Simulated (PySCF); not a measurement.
# C2H5GeNO2: core binding energies at several levels of theory, part 4 of 4

PySCF 2.14.0. Atoms count from 0. Earlier steps stand in the parts before.

## 9. Core-electron binding energies: SCAN, X2C

The job: settings as JSON, then the geometry in Å.

```
{"job": {"kind": "xps", "basis": "def2-TZVP"}, "charge": 0, "multiplicity": 1}
O      2.567501     0.222008    -0.420192
C      2.177887    -0.159924     0.649402
C      0.697041    -0.338101     0.979311
O      0.358052    -0.737190     2.077966
N     -0.139019    -0.021500    -0.028090
Ge    -1.982766    -0.206421     0.199562
H      2.853577    -0.420482     1.498665
H      0.311097     0.283256    -0.887660
H     -2.426871     0.702716     1.349206
H     -2.296982    -1.679611     0.479380
H     -2.568386     0.251242    -1.144017
```

Level: delta-SCF UKS SCAN, def2-TZVP on the ionised atom, pcseg-1 elsewhere, spin-free X2C.

Log:

```text
ground state, core basis on atom 0 (O), 139 functions
  cycle   1  E = -2378.19555714  |g| = 1.05e+00
  cycle   2  E = -2376.93446274  |g| = 2.67e+00
  cycle   3  E = -2378.38968977  |g| = 2.86e-01
  cycle   4  E = -2378.39586931  |g| = 2.42e-01
  cycle   5  E = -2378.40690243  |g| = 9.20e-02
  cycle   6  E = -2378.40870697  |g| = 2.36e-02
  cycle   7  E = -2378.40880921  |g| = 7.68e-03
  cycle   8  E = -2378.40882022  |g| = 1.31e-03
  cycle   9  E = -2378.40882315  |g| = 4.23e-04
  E(ground) = -2378.55384490 Eh
hole in O 1s of atom 0
  cycle   1  E = -2357.77324409  |g| = 2.13e+00
  cycle   2  E = -2356.16776767  |g| = 2.33e+00
  cycle   3  E = -2358.08004512  |g| = 9.67e-01
  cycle   4  E = -2358.33123667  |g| = 7.48e-01
  cycle   5  E = -2358.18223475  |g| = 7.95e-01
  cycle   6  E = -2358.55764636  |g| = 1.89e-01
  cycle   7  E = -2358.57522595  |g| = 7.24e-02
  cycle   8  E = -2358.57805185  |g| = 1.87e-02
  cycle   9  E = -2358.57833312  |g| = 6.14e-03
  cycle  10  E = -2358.57840101  |g| = 8.16e-03
[... 30 cycles left out ...]
  cycle  41  E = -2358.57802404  |g| = 1.18e-02
  cycle  42  E = -2358.57802035  |g| = 1.10e-02
  cycle  43  E = -2358.57805568  |g| = 5.13e-03
  cycle  44  E = -2358.57806565  |g| = 6.34e-03
  cycle  45  E = -2358.57805337  |g| = 6.52e-03
  cycle  46  E = -2358.57804261  |g| = 6.78e-03
  cycle  47  E = -2358.57804933  |g| = 7.10e-03
  cycle  48  E = -2358.57806903  |g| = 1.03e-02
  cycle  49  E = -2358.57805693  |g| = 5.50e-03
  cycle  50  E = -2358.57803688  |g| = 4.68e-03
hole again with damping 0.5
  cycle   1  E = -2357.77324409  |g| = 2.13e+00
  cycle   2  E = -2356.16776767  |g| = 2.33e+00
  cycle   3  E = -2357.98157736  |g| = 1.07e+00
  cycle   4  E = -2357.22124353  |g| = 1.39e+00
  cycle   5  E = -2357.53840296  |g| = 1.50e+00
  cycle   6  E = -2347.80191412  |g| = 3.60e+00
  cycle   7  E = -2358.45016585  |g| = 5.01e-01
  cycle   8  E = -2357.95202599  |g| = 8.83e-01
  cycle   9  E = -2358.50186500  |g| = 3.93e-01
  cycle  10  E = -2358.57119737  |g| = 8.36e-02
[... 60 cycles left out ...]
  cycle  71  E = -2358.57809112  |g| = 9.29e-03
  cycle  72  E = -2358.57806695  |g| = 1.14e-02
  cycle  73  E = -2358.57806584  |g| = 1.05e-02
  cycle  74  E = -2358.57806493  |g| = 1.05e-02
  cycle  75  E = -2358.57806411  |g| = 1.07e-02
  cycle  76  E = -2358.57806147  |g| = 7.37e-03
  cycle  77  E = -2358.57801442  |g| = 6.35e-03
  cycle  78  E = -2358.57799913  |g| = 6.23e-03
  cycle  79  E = -2358.57799790  |g| = 7.66e-03
  cycle  80  E = -2358.57802610  |g| = 6.91e-03
hole again, all orbitals by overlap
  cycle   1  E = -2357.77324409  |g| = 2.13e+00
  cycle   2  E = -2356.93193044  |g| = 2.15e+00
  cycle   3  E = -2358.31316821  |g| = 7.60e-01
  cycle   4  E = -2358.35374769  |g| = 6.06e-01
  cycle   5  E = -2358.45354340  |g| = 4.75e-01
  cycle   6  E = -2357.81254792  |g| = 1.20e+00
  cycle   7  E = -2358.40888504  |g| = 4.91e-01
  cycle   8  E = -2358.56627541  |g| = 1.48e-01
  cycle   9  E = -2358.57554698  |g| = 7.13e-02
  cycle  10  E = -2358.57734244  |g| = 3.22e-02
[... 60 cycles left out ...]
  cycle  71  E = -2358.57811044  |g| = 4.41e-03
  cycle  72  E = -2358.57800774  |g| = 1.93e-02
  cycle  73  E = -2358.57803089  |g| = 1.35e-02
  cycle  74  E = -2358.57801745  |g| = 1.47e-02
  cycle  75  E = -2358.57808041  |g| = 9.98e-03
  cycle  76  E = -2358.57802978  |g| = 1.53e-02
  cycle  77  E = -2358.57801452  |g| = 1.62e-02
  cycle  78  E = -2358.57802010  |g| = 1.59e-02
  cycle  79  E = -2358.57796283  |g| = 1.91e-02
  cycle  80  E = -2358.57806645  |g| = 1.13e-02
  E(ion) = -2358.72430741 Eh   <S^2> = 0.8162   hole on atom = 1.000   binding energy = 539.589 eV
ground state, core basis on atom 1 (C), 139 functions
  cycle   1  E = -2378.38752772  |g| = 5.91e-02
  cycle   2  E = -2378.38396639  |g| = 1.46e-01
  cycle   3  E = -2378.38815983  |g| = 1.16e-02
  cycle   4  E = -2378.38818830  |g| = 4.12e-03
  cycle   5  E = -2378.38818843  |g| = 2.87e-03
  cycle   6  E = -2378.38819046  |g| = 4.32e-04
  E(ground) = -2378.53563324 Eh
hole in C 1s of atom 1
  cycle   1  E = -2367.03083547  |g| = 1.46e+00
  cycle   2  E = -2364.60955833  |g| = 2.31e+00
  cycle   3  E = -2367.16606093  |g| = 8.75e-01
  cycle   4  E = -2366.94321596  |g| = 1.10e+00
  cycle   5  E = -2367.43371569  |g| = 5.26e-01
  cycle   6  E = -2367.52418763  |g| = 2.75e-01
  cycle   7  E = -2367.49967470  |g| = 3.34e-01
  cycle   8  E = -2367.55653839  |g| = 1.19e-01
  cycle   9  E = -2367.48346002  |g| = 3.27e-01
  cycle  10  E = -2367.53120696  |g| = 2.24e-01
  cycle  11  E = -2367.53277359  |g| = 2.19e-01
  cycle  12  E = -2367.54346034  |g| = 1.84e-01
  cycle  13  E = -2367.56782624  |g| = 2.57e-02
  cycle  14  E = -2367.56777135  |g| = 2.84e-02
  cycle  15  E = -2367.56723357  |g| = 3.99e-02
  cycle  16  E = -2367.56830293  |g| = 3.94e-03
  cycle  17  E = -2367.56821606  |g| = 1.27e-02
  cycle  18  E = -2367.56832985  |g| = 1.71e-03
  cycle  19  E = -2367.56833315  |g| = 8.03e-04
  cycle  20  E = -2367.56832855  |g| = 2.09e-03
  cycle  21  E = -2367.56833119  |g| = 9.92e-04
  cycle  22  E = -2367.56833272  |g| = 4.19e-04
  E(ion) = -2367.71362246 Eh   <S^2> = 1.0136   hole on atom = 1.000   binding energy = 294.482 eV
ground state, core basis on atom 2 (C), 139 functions
  cycle   1  E = -2378.38970630  |g| = 2.88e-02
  cycle   2  E = -2378.38922905  |g| = 5.60e-02
  cycle   3  E = -2378.38984444  |g| = 1.24e-02
  cycle   4  E = -2378.38987883  |g| = 2.65e-03
  cycle   5  E = -2378.38987964  |g| = 1.90e-03
  cycle   6  E = -2378.38988063  |g| = 5.26e-04
  cycle   7  E = -2378.38988136  |g| = 9.77e-05
  E(ground) = -2378.53711776 Eh
hole in C 1s of atom 2
  cycle   1  E = -2367.03279380  |g| = 1.48e+00
  cycle   2  E = -2364.51148462  |g| = 2.47e+00
  cycle   3  E = -2367.24750465  |g| = 7.90e-01
  cycle   4  E = -2367.28569287  |g| = 8.25e-01
  cycle   5  E = -2367.53540016  |g| = 2.91e-01
  cycle   6  E = -2367.53820383  |g| = 2.74e-01
  cycle   7  E = -2367.57381286  |g| = 4.19e-02
  cycle   8  E = -2367.57448355  |g| = 1.72e-02
  cycle   9  E = -2367.57459728  |g| = 5.29e-03
  cycle  10  E = -2367.57461718  |g| = 1.88e-03
  cycle  11  E = -2367.57462328  |g| = 1.15e-03
  cycle  12  E = -2367.57462839  |g| = 8.35e-04
  cycle  13  E = -2367.57463317  |g| = 4.91e-04
  E(ion) = -2367.72025378 Eh   <S^2> = 0.7772   hole on atom = 1.000   binding energy = 294.342 eV
ground state, core basis on atom 3 (O), 139 functions
  cycle   1  E = -2378.40828765  |g| = 4.92e-02
  cycle   2  E = -2378.40541298  |g| = 1.26e-01
  cycle   3  E = -2378.40863900  |g| = 1.59e-02
  cycle   4  E = -2378.40869261  |g| = 4.62e-03
  cycle   5  E = -2378.40869750  |g| = 1.64e-03
  cycle   6  E = -2378.40869828  |g| = 4.99e-04
  E(ground) = -2378.55332502 Eh
hole in O 1s of atom 3
  cycle   1  E = -2357.81710488  |g| = 2.14e+00
  cycle   2  E = -2357.14852365  |g| = 2.09e+00
  cycle   3  E = -2358.30058575  |g| = 8.60e-01
  cycle   4  E = -2358.45176319  |g| = 6.41e-01
  cycle   5  E = -2358.62532262  |g| = 1.34e-01
  cycle   6  E = -2358.62703598  |g| = 1.10e-01
  cycle   7  E = -2358.63225940  |g| = 2.12e-02
  cycle   8  E = -2358.63248120  |g| = 4.90e-03
  cycle   9  E = -2358.63249778  |g| = 2.20e-03
  cycle  10  E = -2358.63250192  |g| = 1.17e-03
  cycle  11  E = -2358.63250383  |g| = 6.34e-04
  cycle  12  E = -2358.63250567  |g| = 3.10e-04
  E(ion) = -2358.77856150 Eh   <S^2> = 0.7664   hole on atom = 1.000   binding energy = 538.099 eV
ground state, core basis on atom 4 (N), 139 functions
  cycle   1  E = -2378.39644794  |g| = 6.93e-02
  cycle   2  E = -2378.38995620  |g| = 1.89e-01
  cycle   3  E = -2378.39732540  |g| = 1.59e-02
  cycle   4  E = -2378.39737618  |g| = 4.50e-03
  cycle   5  E = -2378.39737877  |g| = 2.07e-03
  cycle   6  E = -2378.39737988  |g| = 1.02e-03
  cycle   7  E = -2378.39737878  |g| = 1.75e-04
  E(ground) = -2378.54241351 Eh
hole in N 1s of atom 4
  cycle   1  E = -2362.77709615  |g| = 1.82e+00
  cycle   2  E = -2361.40254076  |g| = 2.34e+00
  cycle   3  E = -2363.12263579  |g| = 9.17e-01
  cycle   4  E = -2363.30593568  |g| = 6.50e-01
  cycle   5  E = -2363.46623213  |g| = 1.30e-01
  cycle   6  E = -2363.47242794  |g| = 6.08e-02
  cycle   7  E = -2363.47352368  |g| = 3.34e-02
  cycle   8  E = -2363.47399073  |g| = 5.40e-03
  cycle   9  E = -2363.47400382  |g| = 1.31e-03
  cycle  10  E = -2363.47400735  |g| = 7.93e-04
  cycle  11  E = -2363.47400756  |g| = 3.02e-04
  E(ion) = -2363.61751990 Eh   <S^2> = 0.7658   hole on atom = 1.000   binding energy = 406.127 eV
```

Wall time 95 s (1 thread of Arm Neoverse V1, shared host); peak memory 0.49 GiB.

Diagnosis: The run did not converge. Numbers from the part that failed are no properties of the molecule.

## 10. X-ray photoelectron lines: SCAN, non-relativistic

Same as in step 9 but for these lines:

```diff
@@ -1,2 +1,2 @@
-{"job": {"kind": "xps", "basis": "def2-TZVP"}, "charge": 0, "multiplicity": 1}
+{"job": {"kind": "xps", "x2c": false}, "charge": 0, "multiplicity": 1}
 O      2.567501     0.222008    -0.420192
```

With the program's defaults for keys left out, this is: delta-SCF UKS SCAN, pcX-2 on the ionised atom, pcseg-1 elsewhere, non-relativistic.

Log:

```text
ground state, core basis on atom 0 (O), 153 functions
  cycle   1  E = -2360.81022637  |g| = 1.06e+00
  cycle   2  E = -2359.55664747  |g| = 2.67e+00
  cycle   3  E = -2361.00603770  |g| = 2.97e-01
  cycle   4  E = -2361.01348783  |g| = 2.43e-01
  cycle   5  E = -2361.02434439  |g| = 9.54e-02
  cycle   6  E = -2361.02625976  |g| = 2.61e-02
  cycle   7  E = -2361.02637740  |g| = 9.21e-03
  cycle   8  E = -2361.02639511  |g| = 1.44e-03
  cycle   9  E = -2361.02639647  |g| = 4.45e-04
  E(ground) = -2361.16930734 Eh
hole in O 1s of atom 0
  cycle   1  E = -2340.40343356  |g| = 2.21e+00
  cycle   2  E = -2338.75849446  |g| = 2.56e+00
  cycle   3  E = -2340.78075344  |g| = 9.25e-01
  cycle   4  E = -2339.89044152  |g| = 1.39e+00
  cycle   5  E = -2341.00092629  |g| = 6.94e-01
  cycle   6  E = -2341.18130785  |g| = 2.99e-01
  cycle   7  E = -2341.22345965  |g| = 1.36e-01
  cycle   8  E = -2341.22918849  |g| = 6.41e-02
  cycle   9  E = -2341.23191707  |g| = 4.19e-02
  cycle  10  E = -2341.23324048  |g| = 8.22e-03
  cycle  11  E = -2341.23328600  |g| = 8.73e-03
  cycle  12  E = -2341.23336120  |g| = 7.27e-03
  cycle  13  E = -2341.23336328  |g| = 7.24e-03
  cycle  14  E = -2341.23335748  |g| = 7.56e-03
  cycle  15  E = -2341.23336436  |g| = 7.94e-03
  cycle  16  E = -2341.23339134  |g| = 9.18e-03
  cycle  17  E = -2341.23340053  |g| = 9.11e-03
  cycle  18  E = -2341.23351304  |g| = 9.98e-03
  cycle  19  E = -2341.23365809  |g| = 6.57e-03
  cycle  20  E = -2341.23369588  |g| = 3.64e-03
  cycle  21  E = -2341.23368623  |g| = 2.11e-03
  cycle  22  E = -2341.23370387  |g| = 1.42e-03
  cycle  23  E = -2341.23370750  |g| = 5.71e-04
  cycle  24  E = -2341.23370556  |g| = 3.29e-04
  E(ion) = -2341.37760953 Eh   <S^2> = 0.9085   hole on atom = 1.000   binding energy = 538.560 eV
ground state, core basis on atom 1 (C), 153 functions
  cycle   1  E = -2361.00421950  |g| = 7.30e-02
  cycle   2  E = -2361.00003302  |g| = 1.58e-01
  cycle   3  E = -2361.00489097  |g| = 1.99e-02
  cycle   4  E = -2361.00495286  |g| = 1.05e-02
  cycle   5  E = -2361.00496953  |g| = 5.37e-03
  cycle   6  E = -2361.00497894  |g| = 5.97e-04
  cycle   7  E = -2361.00497589  |g| = 1.53e-04
  E(ground) = -2361.15032033 Eh
hole in C 1s of atom 1
  cycle   1  E = -2349.64845710  |g| = 1.49e+00
  cycle   2  E = -2347.15959548  |g| = 2.49e+00
  cycle   3  E = -2349.83102252  |g| = 8.47e-01
  cycle   4  E = -2348.75330518  |g| = 1.44e+00
  cycle   5  E = -2350.03395486  |g| = 5.96e-01
  cycle   6  E = -2350.14737240  |g| = 3.03e-01
  cycle   7  E = -2350.10015666  |g| = 4.15e-01
  cycle   8  E = -2350.18819386  |g| = 1.30e-01
  cycle   9  E = -2350.05981262  |g| = 4.16e-01
  cycle  10  E = -2350.12793220  |g| = 3.15e-01
  cycle  11  E = -2350.13424603  |g| = 3.02e-01
  cycle  12  E = -2350.16562246  |g| = 2.27e-01
  cycle  13  E = -2350.20082770  |g| = 4.20e-02
  cycle  14  E = -2350.17976410  |g| = 1.81e-01
  cycle  15  E = -2350.20023133  |g| = 5.74e-02
  cycle  16  E = -2350.19398396  |g| = 1.11e-01
  cycle  17  E = -2350.20062643  |g| = 5.20e-02
  cycle  18  E = -2350.20141423  |g| = 3.99e-02
  cycle  19  E = -2350.20141752  |g| = 3.85e-02
  cycle  20  E = -2350.20203959  |g| = 2.51e-02
  cycle  21  E = -2350.20248475  |g| = 1.92e-03
  cycle  22  E = -2350.20247967  |g| = 3.40e-03
  cycle  23  E = -2350.20248804  |g| = 4.66e-04
  E(ion) = -2350.34608542 Eh   <S^2> = 1.0365   hole on atom = 1.000   binding energy = 293.998 eV
ground state, core basis on atom 2 (C), 153 functions
  cycle   1  E = -2361.00616996  |g| = 4.39e-02
  cycle   2  E = -2361.00589699  |g| = 4.30e-02
  cycle   3  E = -2361.00600669  |g| = 3.65e-02
  cycle   4  E = -2361.00627510  |g| = 5.81e-03
  cycle   5  E = -2361.00628359  |g| = 2.87e-03
  cycle   6  E = -2361.00628169  |g| = 7.68e-04
  cycle   7  E = -2361.00628474  |g| = 2.09e-04
  E(ground) = -2361.15143380 Eh
hole in C 1s of atom 2
  cycle   1  E = -2349.64967088  |g| = 1.51e+00
  cycle   2  E = -2347.05072100  |g| = 2.64e+00
  cycle   3  E = -2349.91537727  |g| = 7.52e-01
  cycle   4  E = -2349.87649924  |g| = 8.80e-01
  cycle   5  E = -2350.16681561  |g| = 2.95e-01
  cycle   6  E = -2350.17569518  |g| = 2.56e-01
  cycle   7  E = -2350.20626020  |g| = 4.81e-02
  cycle   8  E = -2350.20715202  |g| = 1.99e-02
  cycle   9  E = -2350.20730555  |g| = 4.89e-03
  cycle  10  E = -2350.20732326  |g| = 2.13e-03
  cycle  11  E = -2350.20733226  |g| = 1.32e-03
  cycle  12  E = -2350.20733820  |g| = 8.61e-04
  cycle  13  E = -2350.20734173  |g| = 5.25e-04
  cycle  14  E = -2350.20734234  |g| = 2.72e-04
  E(ion) = -2350.35115087 Eh   <S^2> = 0.7813   hole on atom = 1.000   binding energy = 293.891 eV
ground state, core basis on atom 3 (O), 153 functions
  cycle   1  E = -2361.02617946  |g| = 6.39e-02
  cycle   2  E = -2361.02347362  |g| = 1.22e-01
  cycle   3  E = -2361.02632621  |g| = 3.23e-02
  cycle   4  E = -2361.02652625  |g| = 7.75e-03
  cycle   5  E = -2361.02654078  |g| = 1.76e-03
  cycle   6  E = -2361.02654293  |g| = 6.35e-04
  cycle   7  E = -2361.02654251  |g| = 2.03e-04
  E(ground) = -2361.16910048 Eh
hole in O 1s of atom 3
  cycle   1  E = -2340.44757924  |g| = 2.22e+00
  cycle   2  E = -2339.73991923  |g| = 2.33e+00
  cycle   3  E = -2341.01329467  |g| = 7.88e-01
  cycle   4  E = -2341.05590500  |g| = 7.20e-01
  cycle   5  E = -2341.28253235  |g| = 1.11e-01
  cycle   6  E = -2341.28200468  |g| = 1.11e-01
  cycle   7  E = -2341.28724238  |g| = 2.30e-02
  cycle   8  E = -2341.28750287  |g| = 4.30e-03
  cycle   9  E = -2341.28751519  |g| = 1.92e-03
  cycle  10  E = -2341.28751851  |g| = 1.02e-03
  cycle  11  E = -2341.28752005  |g| = 5.60e-04
  cycle  12  E = -2341.28752143  |g| = 2.73e-04
  E(ion) = -2341.43136545 Eh   <S^2> = 0.7668   hole on atom = 1.000   binding energy = 537.091 eV
ground state, core basis on atom 4 (N), 153 functions
  cycle   1  E = -2361.01391745  |g| = 8.58e-02
  cycle   2  E = -2361.00671189  |g| = 2.00e-01
  cycle   3  E = -2361.01482523  |g| = 2.79e-02
  cycle   4  E = -2361.01491413  |g| = 1.90e-02
  cycle   5  E = -2361.01499050  |g| = 2.99e-03
  cycle   6  E = -2361.01499110  |g| = 1.28e-03
  cycle   7  E = -2361.01499414  |g| = 2.10e-04
  E(ground) = -2361.15785143 Eh
hole in N 1s of atom 4
  cycle   1  E = -2345.40186705  |g| = 1.87e+00
  cycle   2  E = -2343.98417260  |g| = 2.53e+00
  cycle   3  E = -2345.81452969  |g| = 8.62e-01
  cycle   4  E = -2345.91852829  |g| = 7.10e-01
  cycle   5  E = -2346.11262072  |g| = 1.23e-01
  cycle   6  E = -2346.11732667  |g| = 7.21e-02
  cycle   7  E = -2346.11896847  |g| = 3.59e-02
  cycle   8  E = -2346.11950551  |g| = 5.44e-03
  cycle   9  E = -2346.11952090  |g| = 1.52e-03
  cycle  10  E = -2346.11952107  |g| = 8.26e-04
  cycle  11  E = -2346.11952269  |g| = 2.93e-04
  E(ion) = -2346.26110281 Eh   <S^2> = 0.7668   hole on atom = 1.000   binding energy = 405.361 eV
```

Run time: 45 s. Hardware: 1 thread of Arm Neoverse V1, shared host; peak memory 0.55 GiB.

Binding energies by hole, beside the orbital energy of the ground state; the difference holds orbital relaxation and, for a density functional, its self-interaction error:

```tsv
hole	stands for	environment	ΔSCF (eV)	−ε (eV)	⟨S²⟩
O1s on O0	O0	aldehyde oxygen	538.56 (doubtful)	517.2	0.909
C1s on C1	C1	aldehyde carbonyl carbon	294.00 (doubtful)	276.7	1.036
C1s on C2	C2	amide carbonyl carbon	293.89	276.7	0.781
O1s on O3	O3	amide-type carbonyl oxygen	537.09	516.0	0.767
N1s on N4	N4	amide-type nitrogen	405.36	386.8	0.767
```

Doubtful: the ion did not converge, its hole moved, or its ⟨S²⟩ is well above 0.75.

## 11. Results

This closing draws on all 4 parts.

| quantity | value |
| --- | --- |
| point group | Cs |
| rotational constants (main isotopes) | 6.15, 1.10, 0.95 GHz |
| O1s binding energies, PBE0/pcX-2 | O0 538.36, O3 536.76 eV |
| C1s binding energies, PBE0/pcX-2 | C1 293.78, C2 293.58 eV |
| N1s binding energies, PBE0/pcX-2 | N4 405.00 eV |
| O1s binding energies, PBE/pcX-2 | O0 537.92, O3 536.45 eV |
| C1s binding energies, PBE/pcX-2 (standing for 1 of 2 atoms) | C2 292.79 eV |
| N1s binding energies, PBE/pcX-2 | N4 404.63 eV |
| C1s binding energies, SCAN/pcX-1 (standing for 1 of 2 atoms) | C2 294.03 eV |
| O1s binding energies, SCAN/pcX-1 (standing for 1 of 2 atoms) | O3 537.54 eV |
| N1s binding energies, SCAN/pcX-1 | N4 405.63 eV |
| C1s binding energies, SCAN/pcX-2, non-relativistic (standing for 1 of 2 atoms) | C2 293.89 eV |
| O1s binding energies, SCAN/pcX-2, non-relativistic (standing for 1 of 2 atoms) | O3 537.09 eV |
| N1s binding energies, SCAN/pcX-2, non-relativistic | N4 405.36 eV |
| property runs in this session | 8, of which 4 failed and 0 gave unsound results |

What this shows: Single values in the summary come from the first sound run of each kind (PBE0/pcX-2), which need not be the best level. The start of the PBE0/def2-SVP relaxation was shaken at random by about 0.01 Å, so part of the energy gained, and of the first lengths quoted, undoes that. Relaxing lowered the energy by 0.148 eV in 12 steps; the close pair that moved most is Ge5–H10, from 1.488 to 1.535 Å. At PBE0/pcX-2: O0 (aldehyde oxygen) binds its O1s electron 1.60 eV more tightly than O3 (amide-type carbonyl oxygen). At PBE0/pcX-2: The C1s levels kept as sound span 0.20 eV, from C2 (amide carbonyl carbon) up to C1 (aldehyde carbonyl carbon). At PBE/pcX-2: The O1s levels kept as sound span 1.47 eV, from O3 (amide-type carbonyl oxygen) up to O0 (aldehyde oxygen).
